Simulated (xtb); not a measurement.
**GFN2-xTB (GBSA dmf) run of GeSiH5SF (SMILES [F][GeH2][SiH2]S)**

Aim: a geometry optimisation of GeSiH5SF. 

Program for the calculation: xtb 6.7.1 later snapshot.

5 further runs of the same task are left out: 5 set aside as unsound or not needed.

### 1 The molecule

The species is GeSiH5SF (9 atoms), meant as a singlet with charge 0. As SMILES, `[F][GeH2][SiH2]S`. Geometry: a GFN2-xTB relaxation, a rough one for these elements and not checked as a minimum. This is one conformer, not always the lowest. The run starts from this shape.

Bond lengths: F1–Ge2 1.767 Å, Ge2–Si3 2.362 Å, Si3–S4 2.145 Å, Ge2–H5 1.516 Å, Ge2–H6 1.519 Å, Si3–H7 1.456 Å, Si3–H8 1.462 Å, S4–H9 1.327 Å. Some angles: F1–Ge2–Si3 105.0°, Ge2–Si3–S4 109.8°, F1–Ge2–H5 99.5°, F1–Ge2–H6 98.9°, Si3–Ge2–H5 120.0°, Si3–Ge2–H6 122.0°, Ge2–Si3–H7 111.2°, Ge2–Si3–H8 110.9°, S4–Si3–H7 103.6°, S4–Si3–H8 109.3°.

### 2 A structure relaxation at GFN2-xTB (GBSA dmf)

File struc.xyz:

```xyz
9
FGeH5SSi
F     -1.150530     0.918480    -1.896990
Ge     0.129020     1.120650    -0.695210
Si     0.469010    -1.037620     0.203300
S     -0.390820    -1.151830     2.164600
H      1.193210     1.755100    -1.568560
H     -0.488550     2.244610     0.119050
H      1.883400    -1.295490     0.435030
H     -0.134680    -2.059160    -0.649940
H     -1.510060    -0.494750     1.888720
```

Command:

```
xtb struc.xyz -o -c 0 --gbsa dmf --gfn 2 > run.log 2> xtb.err
```

Output:

```text
* xtb version 6.7.1
[...]
      * Solvation model:               GBSA
        Solvent                        dmf
[...]
        Solvent mass                       7.3100E+01 g/mol
[...]
          :  # basis functions                  39          :
[...]
          :  # electrons                        26          :
[...]
          :  Hamiltonian                  GFN2-xTB          :
[...]
          :  net charge                          0          :
          :  unpaired electrons                  0          :
[...]
   *** convergence criteria satisfied after 14 iterations ***
[...]
   *** GEOMETRY OPTIMIZATION CONVERGED AFTER 68 ITERATIONS ***
[...]
   *** convergence criteria satisfied after 3 iterations ***
[...]
         ::                     SUMMARY                     ::
         :::::::::::::::::::::::::::::::::::::::::::::::::::::
         :: total energy             -14.270765943552 Eh    ::
         :: w/o Gsasa/hb/shift       -14.263293757947 Eh    ::
         :: gradient norm              0.000183863542 Eh/a0 ::
         :: HOMO-LUMO gap              4.278130294413 eV    ::
         ::.................................................::
         :: SCC energy               -14.324879314747 Eh    ::
         :: -> isotropic ES            0.039585635328 Eh    ::
         :: -> anisotropic ES         -0.001913109995 Eh    ::
         :: -> anisotropic XC          0.000570074670 Eh    ::
         :: -> dispersion             -0.005679135992 Eh    ::
         :: -> Gsolv                  -0.011602252943 Eh    ::
         ::    -> Gelec               -0.004130067338 Eh    ::
         ::    -> Gsasa               -0.008833444005 Eh    ::
         ::    -> Ghb                 -0.001995810691 Eh    ::
         ::    -> Gshift               0.003357069090 Eh    ::
[...]
        13        2.0000           -0.3952809             -10.7561 (HOMO)
        14                         -0.2380625              -6.4780 (LUMO)
[...]
     #   Z          covCN         q      C6AA      α(0)
     1   9          0.713    -0.345    12.862     4.235
     2  32          3.505     0.189   170.169    23.535
     3  14          3.640     0.484    98.010    18.986
     4  16          1.799    -0.405   158.954    21.221
     5   1          0.933    -0.028     3.601     2.967
     6   1          0.932    -0.027     3.571     2.955
     7   1          0.920    -0.054     4.192     3.202
     8   1          0.918    -0.036     3.756     3.031
     9   1          0.923     0.223     0.988     1.555
[...]
molecular dipole:
                 x           y           z       tot (Debye)
 q only:       -0.178      -0.413       0.830
   full:       -0.139      -0.257       0.524       1.525
molecular quadrupole (traceless):
[...]
          | TOTAL ENERGY              -14.270765943552 Eh   |
          | GRADIENT NORM               0.000183863542 Eh/α |
          | HOMO-LUMO GAP               4.278130294413 eV   |
           -------------------------------------------------
[...]
```

Standard error:

```text
normal termination of xtb
```

It also wrote xtbopt.xyz:

```text
9
 energy: -14.270765943552 gnorm: 0.000183863542 xtb: 6.7.1
F           -0.27999908064787        0.85880830935385       -2.42906492917728
Ge           0.05006379408673        1.14314997192937       -0.69710827493403
Si           0.28635737982043       -1.05155679399908        0.16406094603026
S            0.04043728638710       -1.10632310292164        2.29365865891505
H            1.22691963213871        2.09092286893888       -0.85101609320241
H           -1.14259472434646        2.03439221237308       -0.37729216461209
H            1.65403271119174       -1.52282595007190       -0.02239008101112
H           -0.69756472620733       -1.93975996484892       -0.45475207776637
H           -1.13765227242323       -0.50681755075384        2.37390401575844
```

Run time: 0.39 s. Hardware: 1 thread of Arm Neoverse V1, shared host.

Steps, from the record of the run:

```csv
step,energy from the first frame kept (eV)
0,0.0000
3,-0.0055
6,-0.0067
9,-0.0078
12,-0.0085
15,-0.0091
18,-0.0098
21,-0.0105
24,-0.0115
27,-0.0124
30,-0.0131
33,-0.0143
36,-0.0154
39,-0.0182
42,-0.0210
45,-0.0228
48,-0.0236
51,-0.0245
54,-0.0252
57,-0.0258
60,-0.0265
63,-0.0271
66,-0.0277
67,-0.0278
```

After the run. Bond lengths: F1–Ge2 1.786 Å, Ge2–Si3 2.369 Å, Si3–S4 2.144 Å, Ge2–H5 1.519 Å, Ge2–H6 1.523 Å, Si3–H7 1.459 Å, Si3–H8 1.463 Å, S4–H9 1.324 Å. Some angles: F1–Ge2–Si3 102.9°, Ge2–Si3–S4 111.9°, F1–Ge2–H5 98.3°, F1–Ge2–H6 98.7°, Si3–Ge2–H5 122.5°, Si3–Ge2–H6 122.9°, Ge2–Si3–H7 110.3°, Ge2–Si3–H8 110.0°, S4–Si3–H7 103.1°, S4–Si3–H8 109.1°.

### 3 What came out

Level: GFN2-xTB (GBSA dmf).

| quantity | value |
| --- | --- |
| total energy at the end | -14.27077 Eh |
| dipole moment | 1.52 D |
| HOMO energy | -10.76 eV |
| LUMO energy | -6.48 eV |
| HOMO–LUMO gap | 4.28 eV |
| dispersion energy | -14.91 kJ/mol |
| solvent term in the energy | -30.5 kJ/mol |
| mean polarisability (D4 model) | 81.7 bohr³ |

**Reading.** At the final geometry: Bond lengths: F1–Ge2 1.786 Å, Ge2–Si3 2.369 Å, Si3–S4 2.144 Å, Ge2–H5 1.519 Å, Ge2–H6 1.523 Å, Si3–H7 1.459 Å, Si3–H8 1.463 Å, S4–H9 1.324 Å. Some angles: F1–Ge2–Si3 102.9°, Ge2–Si3–S4 111.9°, F1–Ge2–H5 98.3°, F1–Ge2–H6 98.7°, Si3–Ge2–H5 122.5°, Si3–Ge2–H6 122.9°, Ge2–Si3–H7 110.3°, Ge2–Si3–H8 110.0°, S4–Si3–H7 103.1°, S4–Si3–H8 109.1°. The optimisation took 68 steps and changed the energy by -0.028 eV.
